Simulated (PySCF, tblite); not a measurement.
# C6H11N: changes of charge

Wanted: changes of charge for C6H11N (`C/C=C/C/C=N/C`).

Computed with tblite 0.8.0 and PySCF 2.14.0 and routines of our own; the level stands in each step. Atoms count from 0.

## 1. The starting structure

18 atoms, charge 0, multiplicity 1; geometry from: start built from the parent or by distance geometry.

## 2. Relaxing the molecule with GFN2-xTB

Job settings and geometry (Å):

```
{"job": {"kind": "relax", "xc": "GFN2-xTB", "basis": "xTB"}, "charge": 0, "multiplicity": 1}
C     -3.143200     0.992000    -0.077300
C     -2.114100     0.073600     0.402800
C     -1.005400    -0.297800    -0.283800
C      0.035200    -1.217400     0.180400
C      1.320000    -0.460700     0.349800
N      2.285100    -0.633500    -0.498700
C      3.451000     0.220300    -0.210800
H     -3.222100     1.873600     0.597200
H     -4.119600     0.483500    -0.086700
H     -2.958600     1.357300    -1.078100
H     -2.258300    -0.339600     1.419600
H     -0.891100     0.099100    -1.292400
H     -0.221600    -1.655100     1.195300
H      0.172900    -2.052600    -0.522900
H      1.371200     0.282700     1.174200
H      3.187500     1.278500    -0.253700
H      3.859800     0.010900     0.797800
H      4.233800    -0.002000    -0.935800
```

Launch:

```
$ OMP_NUM_THREADS=1 python redox_run.py task.json out
```

The driver reads the jobs from task.json and runs them one after another.

Standard output:

```text
step      E/eV     max force
  0    -579.96634    2.917
  1    -580.10355    2.424
  2    -580.17515    0.541
  3    -580.18504    0.242
  4    -580.19076    0.193
  5    -580.19378    0.219
  6    -580.19743    0.225
  7    -580.20030    0.143
  8    -580.20272    0.124
  9    -580.20506    0.194
 10    -580.20748    0.196
 11    -580.20974    0.118
 12    -580.21155    0.106
 13    -580.21309    0.089
 14    -580.21447    0.099
 15    -580.21554    0.065
 16    -580.21620    0.061
 17    -580.21660    0.059
 18    -580.21692    0.052
 19    -580.21721    0.044
 20    -580.21748    0.040
 21    -580.21771    0.036
 22    -580.21789    0.037
 23    -580.21802    0.024
 24    -580.21811    0.022
 25    -580.21817    0.018
 26    -580.21822    0.019
 27    -580.21826    0.016
 28    -580.21829    0.015
 29    -580.21833    0.017
 30    -580.21837    0.020
 31    -580.21842    0.021
 32    -580.21848    0.021
 33    -580.21857    0.024
 34    -580.21872    0.037
 35    -580.21896    0.056
 36    -580.21936    0.075
 37    -580.22009    0.111
 38    -580.22136    0.198
 39    -580.22378    0.219
 40    -580.22843    0.182
 41    -580.21675    1.123
 42    -580.23558    0.320
 43    -580.23922    0.195
 44    -580.24051    0.801
 45    -580.24867    0.130
 46    -580.25135    0.130
 47    -580.25634    0.334
 48    -580.25826    0.177
 49    -580.26170    0.127
 50    -580.26493    0.120
 51    -580.26696    0.097
 52    -580.26793    0.140
 53    -580.26911    0.055
 54    -580.26998    0.078
 55    -580.27061    0.058
 56    -580.27116    0.047
 57    -580.27171    0.066
 58    -580.27265    0.075
 59    -580.27381    0.082
 60    -580.27499    0.083
 61    -580.27587    0.059
 62    -580.27651    0.058
 63    -580.27710    0.049
 64    -580.27759    0.045
 65    -580.27792    0.042
 66    -580.27823    0.046
 67    -580.27862    0.048
 68    -580.27911    0.042
 69    -580.27959    0.038
 70    -580.27996    0.047
 71    -580.28028    0.048
 72    -580.28067    0.048
 73    -580.28123    0.049
 74    -580.28197    0.063
 75    -580.28281    0.081
 76    -580.28375    0.075
 77    -580.28468    0.055
 78    -580.28544    0.065
 79    -580.28602    0.054
 80    -580.28654    0.049
 81    -580.28688    0.058
 82    -580.28716    0.031
 83    -580.28736    0.028
 84    -580.28773    0.046
 85    -580.28797    0.053
 86    -580.28826    0.037
 87    -580.28837    0.025
 88    -580.28843    0.025
 89    -580.28850    0.021
 90    -580.28860    0.029
 91    -580.28870    0.035
 92    -580.28881    0.025
 93    -580.28894    0.029
 94    -580.28912    0.029
 95    -580.28938    0.038
 96    -580.28972    0.057
 97    -580.29009    0.060
 98    -580.29053    0.047
 99    -580.29097    0.047
100    -580.29139    0.037
101    -580.29162    0.042
102    -580.29186    0.040
103    -580.29213    0.038
104    -580.29248    0.045
105    -580.29283    0.047
106    -580.29313    0.036
107    -580.29331    0.036
108    -580.29364    0.036
109    -580.29398    0.044
110    -580.29432    0.053
111    -580.29447    0.040
112    -580.29470    0.032
113    -580.29499    0.082
114    -580.29534    0.039
115    -580.29568    0.038
116    -580.29585    0.030
117    -580.29598    0.026
118    -580.29610    0.031
119    -580.29616    0.022
120    -580.29623    0.019
121    -580.29632    0.023
122    -580.29642    0.022
123    -580.29651    0.020
124    -580.29658    0.016
125    -580.29662    0.013
126    -580.29666    0.010
127    -580.29670    0.013
128    -580.29672    0.011
129    -580.29675    0.017
130    -580.29678    0.023
131    -580.29683    0.021
132    -580.29690    0.028
133    -580.29698    0.031
134    -580.29708    0.026
135    -580.29719    0.026
136    -580.29728    0.031
137    -580.29738    0.034
138    -580.29750    0.038
139    -580.29763    0.028
140    -580.29773    0.040
141    -580.29779    0.027
142    -580.29786    0.021
143    -580.29791    0.015
144    -580.29795    0.016
145    -580.29797    0.014
146    -580.29799    0.007
```

The steps of the relaxation: (not every step is listed)

| step | energy from step 0 (eV) | largest force (eV/Å) |
| --- | --- | --- |
| 0 | 0.0000 | 2.9173 |
| 1 | -0.1372 | 2.4237 |
| 2 | -0.2088 | 0.5410 |
| 3 | -0.2187 | 0.2420 |
| 4 | -0.2244 | 0.1926 |
| 5 | -0.2274 | 0.2185 |
| 6 | -0.2311 | 0.2251 |
| 7 | -0.2340 | 0.1427 |
| 8 | -0.2364 | 0.1243 |
| 21 | -0.2514 | 0.0362 |
| 34 | -0.2524 | 0.0373 |
| 47 | -0.2900 | 0.3344 |
| 60 | -0.3087 | 0.0827 |
| 73 | -0.3149 | 0.0488 |
| 86 | -0.3219 | 0.0369 |
| 99 | -0.3246 | 0.0473 |
| 112 | -0.3284 | 0.0318 |
| 125 | -0.3303 | 0.0130 |
| 138 | -0.3312 | 0.0377 |
| 141 | -0.3315 | 0.0275 |
| 142 | -0.3315 | 0.0211 |
| 143 | -0.3316 | 0.0153 |
| 144 | -0.3316 | 0.0158 |
| 145 | -0.3316 | 0.0144 |
| 146 | -0.3317 | 0.0073 |

Distances of close pairs at the start and the end, largest changes first:

| bond | before (Å) | after (Å) | change (Å) |
| --- | --- | --- | --- |
| N5–C6 | 1.473 | 1.428 | -0.045 |
| C4–N5 | 1.297 | 1.253 | -0.044 |
| C3–H12 | 1.135 | 1.093 | -0.042 |
| C2–C3 | 1.464 | 1.500 | +0.036 |
| C1–C2 | 1.356 | 1.322 | -0.034 |
| C0–C1 | 1.460 | 1.492 | +0.032 |
| C1–H10 | 1.107 | 1.083 | -0.024 |
| C0–H7 | 1.113 | 1.090 | -0.023 |

The next job starts from the end point, and lists it.

## 3. Harmonic vibrations with GFN2-xTB

Job settings and geometry (Å):

```
{"job": {"kind": "ir", "xc": "GFN2-xTB", "basis": "xTB"}, "charge": 0, "multiplicity": 1}
C     -3.222475     0.936532    -0.155561
C     -2.130133     0.083989     0.398311
C     -1.047547    -0.279807    -0.267821
C      0.052484    -1.132347     0.292488
C      1.313801    -0.335306     0.381211
N      2.334781    -0.654152    -0.271502
C      3.529242     0.124135    -0.188310
H     -3.348446     1.831899     0.453061
H     -4.167024     0.393140    -0.139276
H     -3.005500     1.234288    -1.178393
H     -2.275125    -0.250719     1.418404
H     -0.895042     0.053083    -1.286252
H     -0.221194    -1.479817     1.291978
H      0.231179    -1.992954    -0.354642
H      1.269865     0.549307     1.037821
H      3.445063     0.991005     0.482578
H      4.335161    -0.525704     0.154913
H      3.783390     0.466064    -1.192294
```

Standard output:

```text
mode    cm-1     km/mol
  1      42.0      0.31
  2      58.7      1.15
  3     130.3      1.71
  4     171.9      0.72
  5     201.7     11.61
  6     238.2      5.28
  7     249.8      1.72
  8     302.5      6.18
  9     367.2      0.27
 10     491.4      1.76
 11     548.3      2.06
 12     737.2      0.61
 13     878.9      2.32
 14     908.6      0.94
 15     960.1     10.58
 16    1007.7     17.39
 17    1016.5     23.37
 18    1044.9      3.20
 19    1077.5      1.69
 20    1089.7      1.46
 21    1111.1      1.74
 22    1125.1     45.66
 23    1148.5      5.10
 24    1183.2     12.97
 25    1242.6      1.03
 26    1291.7      6.74
 27    1295.5      8.44
 28    1338.4     41.71
 29    1391.1      3.67
 30    1403.2      3.88
 31    1446.1      2.83
 32    1461.0      1.93
 33    1475.0     12.44
 34    1478.4      4.28
 35    1486.2      5.05
 36    1736.9      2.78
 37    1767.5     79.58
 38    2799.9    116.59
 39    2876.3     99.30
 40    2963.2     25.98
 41    2986.1     22.20
 42    2987.7     24.59
 43    2996.4     32.05
 44    3001.9     33.19
 45    3011.6     35.37
 46    3038.3      0.44
 47    3048.4     33.92
 48    3062.9     95.39
ZPE 404.801  H(298)-E 431.170  G(298)-E 317.374 kJ/mol  S 381.67 J/(mol K)
```

Which atoms move in the most intense modes:

| cm⁻¹ | km/mol | atoms |
| --- | --- | --- |
| 1125 | 45.7 | C3 16 %, C2 15 %, C1 12 %, H12 11 % |
| 1338 | 41.7 | H14 58 %, C4 11 % |
| 1768 | 79.6 | C4 50 %, N5 42 % |
| 2800 | 116.6 | H14 93 % |
| 2876 | 99.3 | H15 93 % |
| 3012 | 35.4 | H8 51 %, H7 44 % |
| 3048 | 33.9 | H10 47 %, H9 31 %, H11 15 % |
| 3063 | 95.4 | H11 77 %, H10 11 % |

## 4. Relaxing the molecule at PBE0-D3(BJ)/def2-SVP

Settings changed since step 3:

```diff
@@ -1,2 +1,2 @@
-{"job": {"kind": "ir", "xc": "GFN2-xTB", "basis": "xTB"}, "charge": 0, "multiplicity": 1}
+{"job": {"xc": "PBE0", "basis": "def2-SVP", "d3": "d3bj", "grid": 1, "kind": "geom"}, "charge": 0, "multiplicity": 1}
 C     -3.222475     0.936532    -0.155561
```

Standard output:

```text
step   0  E = -289.41766217  max force = 0.014026
step   1  E = -289.41995868  max force = 0.003054
step   2  E = -289.42000455  max force = 0.000289
step   3  E = -289.42000319  max force = 0.000098
optimisation converged
```

Run time: 57 s. Hardware: 1 thread of Intel Xeon at 2.70GHz, shared host; peak memory 0.6 GiB.

The steps of the relaxation:

| step | energy from step 0 (eV) | largest force component (eV/Å) |
| --- | --- | --- |
| 0 | 0.0000 | 0.7212 |
| 1 | -0.0625 | 0.1570 |
| 2 | -0.0637 | 0.0149 |
| 3 | -0.0637 | 0.0050 |

Distances of close pairs at the start and the end, largest changes first:

| bond | before (Å) | after (Å) | change (Å) |
| --- | --- | --- | --- |
| C2–H11 | 1.082 | 1.098 | +0.016 |
| C1–H10 | 1.083 | 1.099 | +0.015 |
| C1–C2 | 1.322 | 1.336 | +0.014 |
| C0–H8 | 1.090 | 1.103 | +0.013 |
| C0–H7 | 1.090 | 1.103 | +0.013 |
| C0–H9 | 1.087 | 1.100 | +0.013 |
| C6–H17 | 1.091 | 1.102 | +0.012 |
| C6–H16 | 1.091 | 1.102 | +0.012 |

The end geometry stands in the next job.

| at the end point | value |
| --- | --- |
| point group (found at 0.08 Å tolerance) | C1 |
| rotational constants (GHz, main isotopes) | 9.319, 0.899, 0.863 |
| dipole moment (D) | 1.50 |

## 5. Single point (C6H11N): CAM-B3LYP-D3(BJ)/ma-def2-SVP

Geometry: PBE0-D3(BJ)/def2-SVP.

Job settings and geometry (Å):

```
{"job": {"kind": "sp", "xc": "CAM-B3LYP", "basis": "ma-def2-SVP", "d3": "d3bj", "grid": 2}, "charge": 0, "multiplicity": 1}
C     -3.257888     0.922351    -0.160778
C     -2.155082     0.080944     0.389093
C     -1.057236    -0.287205    -0.278121
C      0.054508    -1.123085     0.283218
C      1.339224    -0.351333     0.365574
N      2.367260    -0.670806    -0.296595
C      3.547731     0.133743    -0.167923
H     -3.399852     1.836353     0.440110
H     -4.219998     0.383428    -0.139778
H     -3.058329     1.224232    -1.199511
H     -2.272518    -0.262775     1.426044
H     -0.924666     0.051332    -1.314240
H     -0.221559    -1.472652     1.293119
H      0.242466    -2.006845    -0.347197
H      1.325407     0.540244     1.031488
H      3.439399     0.994373     0.523261
H      4.384483    -0.493635     0.180842
H      3.843022     0.514808    -1.159367
```

Standard output:

```text
coarse grid: 14400 points
cycle   1  E = -289.5130492771  dE =  7.601e-01  |g| = 3.583e-01  |ddm| = 5.007e+00
cycle   2  E = -289.5118259967  dE =  1.223e-03  |g| = 4.198e-01  |ddm| = 1.184e+00
cycle   3  E = -289.5493740396  dE = -3.755e-02  |g| = 7.250e-02  |ddm| = 5.735e-01
cycle   4  E = -289.5504561235  dE = -1.082e-03  |g| = 3.055e-02  |ddm| = 1.052e-01
cycle   5  E = -289.5506957855  dE = -2.397e-04  |g| = 4.831e-03  |ddm| = 4.979e-02
cycle   6  E = -289.5507013171  dE = -5.532e-06  |g| = 2.411e-03  |ddm| = 9.694e-03
final grid: 137336 points
cycle   7  E = -289.6077961812  dE = -3.016e-05  |g| = 4.091e-03  |ddm| = 5.110e-02
cycle   8  E = -289.6077952620  dE =  9.192e-07  |g| = 4.593e-03  |ddm| = 1.147e-02
cycle   9  E = -289.6078005348  dE = -5.273e-06  |g| = 5.315e-04  |ddm| = 5.523e-03
cycle  10  E = -289.6078006028  dE = -6.797e-08  |g| = 1.388e-04  |ddm| = 7.650e-04
cycle  11  E = -289.6078006072  dE = -4.416e-09  |g| = 6.559e-05  |ddm| = 3.676e-04
converged SCF energy = -289.6078006072
```

Wall time 20 s (1 thread of Intel Xeon at 2.70GHz, shared host); peak memory 0.68 GiB.

## 6. Single point (C₆H₁₁N+ (doublet)): CAM-B3LYP-D3(BJ)/ma-def2-SVP

Geometry: PBE0-D3(BJ)/def2-SVP, that of another charge or spin state.

Settings changed since step 5:

```diff
@@ -1,2 +1,2 @@
-{"job": {"kind": "sp", "xc": "CAM-B3LYP", "basis": "ma-def2-SVP", "d3": "d3bj", "grid": 2}, "charge": 0, "multiplicity": 1}
+{"job": {"kind": "sp", "xc": "CAM-B3LYP", "basis": "ma-def2-SVP", "d3": "d3bj", "grid": 2}, "charge": 1, "multiplicity": 2}
 C     -3.257888     0.922351    -0.160778
```

Standard output:

```text
final grid: 137336 points
cycle   1  E = -289.2717460466  dE = -1.584e-09  |g| = 6.373e-05  |ddm| = 1.630e-04
converged SCF energy = -289.2717460466
```

It took 3 min on 1 thread of Intel Xeon at 2.70GHz, shared host; peak memory 0.83 GiB.

## 7. Geometry optimisation with GFN2-xTB

This step treats C₆H₁₁N+ (doublet), labelled `C[CH][CH+]C/C=N/C` (the label fixes atoms and charge, not where charge and spin sit).

Job settings and geometry (Å):

```
{"job": {"kind": "relax", "xc": "GFN2-xTB", "basis": "xTB"}, "charge": 1, "multiplicity": 2}
C     -3.241600     0.916200    -0.166100
C     -2.165800     0.089600     0.366100
C     -1.039800    -0.294800    -0.274900
C      0.052000    -1.108500     0.262600
C      1.336000    -0.355200     0.376900
N      2.356300    -0.672500    -0.305400
C      3.548200     0.139600    -0.178900
H     -3.388400     1.845400     0.445100
H     -4.211000     0.376600    -0.141000
H     -3.067700     1.221600    -1.194200
H     -2.279400    -0.266700     1.419200
H     -0.933100     0.044600    -1.314400
H     -0.232700    -1.470300     1.309700
H      0.249900    -2.008800    -0.356100
H      1.317900     0.557200     1.032000
H      3.433000     0.996300     0.544300
H      4.385700    -0.487500     0.183800
H      3.839500     0.503400    -1.162900
```

Standard output:

```text
step      E/eV     max force
  0    -567.16340    3.098
  1    -567.36504    1.951
  2    -567.42823    1.260
  3    -567.46036    0.356
  4    -567.47418    0.417
  5    -567.48743    0.456
  6    -567.50731    0.392
  7    -567.52212    0.317
  8    -567.53417    0.287
  9    -567.54419    0.325
 10    -567.55267    0.352
 11    -567.55971    0.236
 12    -567.56630    0.207
 13    -567.57248    0.189
 14    -567.57797    0.187
 15    -567.58327    0.187
 16    -567.58855    0.171
 17    -567.59310    0.181
 18    -567.59695    0.143
 19    -567.60054    0.149
 20    -567.60377    0.124
 21    -567.60631    0.100
 22    -567.60815    0.082
 23    -567.60962    0.073
 24    -567.61080    0.059
 25    -567.61152    0.056
 26    -567.61195    0.052
 27    -567.61233    0.049
 28    -567.61273    0.045
 29    -567.61305    0.045
 30    -567.61331    0.044
 31    -567.61355    0.038
 32    -567.61387    0.049
 33    -567.61429    0.055
 34    -567.61483    0.053
 35    -567.61548    0.054
 36    -567.61626    0.058
 37    -567.61709    0.062
 38    -567.61783    0.063
 39    -567.61840    0.053
 40    -567.61881    0.053
 41    -567.61909    0.044
 42    -567.61926    0.030
 43    -567.61937    0.025
 44    -567.61946    0.025
 45    -567.61956    0.023
 46    -567.61968    0.031
 47    -567.61979    0.033
 48    -567.61990    0.028
 49    -567.62003    0.027
 50    -567.62018    0.023
 51    -567.62033    0.029
 52    -567.62046    0.030
 53    -567.62059    0.028
 54    -567.62071    0.027
 55    -567.62082    0.027
 56    -567.62091    0.021
 57    -567.62100    0.022
 58    -567.62108    0.026
 59    -567.62118    0.021
 60    -567.62129    0.023
 61    -567.62139    0.025
 62    -567.62152    0.031
 63    -567.62170    0.036
 64    -567.62194    0.038
 65    -567.62222    0.040
 66    -567.62253    0.052
 67    -567.62286    0.054
 68    -567.62325    0.057
 69    -567.62365    0.046
 70    -567.62405    0.068
 71    -567.62437    0.047
 72    -567.62485    0.051
 73    -567.62521    0.057
 74    -567.62579    0.079
 75    -567.62626    0.060
 76    -567.62676    0.043
 77    -567.62720    0.070
 78    -567.62773    0.050
 79    -567.62813    0.049
 80    -567.62843    0.043
 81    -567.62864    0.045
 82    -567.62899    0.045
 83    -567.62928    0.033
 84    -567.62945    0.033
 85    -567.62958    0.033
 86    -567.62979    0.036
 87    -567.63002    0.034
 88    -567.63019    0.028
 89    -567.63028    0.033
 90    -567.63038    0.028
 91    -567.63052    0.026
 92    -567.63067    0.023
 93    -567.63078    0.024
 94    -567.63085    0.024
 95    -567.63094    0.026
 96    -567.63109    0.035
 97    -567.63130    0.034
 98    -567.63149    0.030
 99    -567.63162    0.023
100    -567.63172    0.026
101    -567.63187    0.029
102    -567.63213    0.034
103    -567.63250    0.041
104    -567.63286    0.033
105    -567.63305    0.072
106    -567.63335    0.043
107    -567.63358    0.061
108    -567.63382    0.027
109    -567.63395    0.031
110    -567.63406    0.019
111    -567.63414    0.018
112    -567.63422    0.019
113    -567.63432    0.020
114    -567.63443    0.026
115    -567.63454    0.033
116    -567.63466    0.041
117    -567.63481    0.031
118    -567.63498    0.039
119    -567.63519    0.025
120    -567.63538    0.030
121    -567.63549    0.023
122    -567.63555    0.025
123    -567.63561    0.013
124    -567.63566    0.012
125    -567.63568    0.013
126    -567.63572    0.013
127    -567.63575    0.013
128    -567.63579    0.016
129    -567.63587    0.021
130    -567.63596    0.026
131    -567.63610    0.030
132    -567.63626    0.042
133    -567.63646    0.039
134    -567.63663    0.087
135    -567.63705    0.056
136    -567.63761    0.063
137    -567.63505    0.361
138    -567.63754    0.271
139    -567.63743    0.196
140    -567.63917    0.026
141    -567.63954    0.050
142    -567.63970    0.116
143    -567.64015    0.082
144    -567.64060    0.073
145    -567.64151    0.125
146    -567.64224    0.067
147    -567.64265    0.073
148    -567.64220    0.210
149    -567.64281    0.178
150    -567.64283    0.167
151    -567.64345    0.032
152    -567.64368    0.055
153    -567.64408    0.088
154    -567.64440    0.046
155    -567.64459    0.029
156    -567.64472    0.029
157    -567.64487    0.051
158    -567.64498    0.027
159    -567.64508    0.024
160    -567.64516    0.017
161    -567.64522    0.019
162    -567.64526    0.019
163    -567.64529    0.022
164    -567.64532    0.012
165    -567.64534    0.013
166    -567.64536    0.013
167    -567.64537    0.014
168    -567.64539    0.013
169    -567.64541    0.014
170    -567.64543    0.014
171    -567.64546    0.015
172    -567.64549    0.016
173    -567.64553    0.019
174    -567.64559    0.019
175    -567.64569    0.023
176    -567.64590    0.035
177    -567.64626    0.048
178    -567.64667    0.043
179    -567.64696    0.028
180    -567.64696    0.071
181    -567.64715    0.022
182    -567.64722    0.014
183    -567.64730    0.023
184    -567.64738    0.031
185    -567.64743    0.020
186    -567.64748    0.012
187    -567.64751    0.010
```

Along the way: (not every step is listed)

| step | energy from step 0 (eV) | largest force (eV/Å) |
| --- | --- | --- |
| 0 | 0.0000 | 3.0976 |
| 1 | -0.2016 | 1.9513 |
| 2 | -0.2648 | 1.2604 |
| 3 | -0.2970 | 0.3564 |
| 4 | -0.3108 | 0.4167 |
| 5 | -0.3240 | 0.4557 |
| 6 | -0.3439 | 0.3918 |
| 7 | -0.3587 | 0.3166 |
| 8 | -0.3708 | 0.2871 |
| 25 | -0.4481 | 0.0556 |
| 42 | -0.4559 | 0.0302 |
| 59 | -0.4578 | 0.0213 |
| 76 | -0.4634 | 0.0428 |
| 93 | -0.4674 | 0.0238 |
| 110 | -0.4707 | 0.0185 |
| 127 | -0.4724 | 0.0125 |
| 144 | -0.4772 | 0.0729 |
| 161 | -0.4818 | 0.0194 |
| 178 | -0.4833 | 0.0425 |
| 182 | -0.4838 | 0.0139 |
| 183 | -0.4839 | 0.0226 |
| 184 | -0.4840 | 0.0306 |
| 185 | -0.4840 | 0.0198 |
| 186 | -0.4841 | 0.0122 |
| 187 | -0.4841 | 0.0099 |

Distances of close pairs at the start and the end, largest changes first:

| bond | before (Å) | after (Å) | change (Å) |
| --- | --- | --- | --- |
| N5–C6 | 1.448 | 1.392 | -0.056 |
| C3–H12 | 1.144 | 1.091 | -0.053 |
| C4–N5 | 1.268 | 1.234 | -0.034 |
| C1–H10 | 1.118 | 1.084 | -0.034 |
| C6–H15 | 1.127 | 1.098 | -0.029 |
| C0–H7 | 1.122 | 1.093 | -0.029 |
| C4–H14 | 1.123 | 1.098 | -0.025 |
| C0–H8 | 1.110 | 1.093 | -0.017 |

The next job starts from the end point, and lists it.

(Part 1 of 3 ends here.)
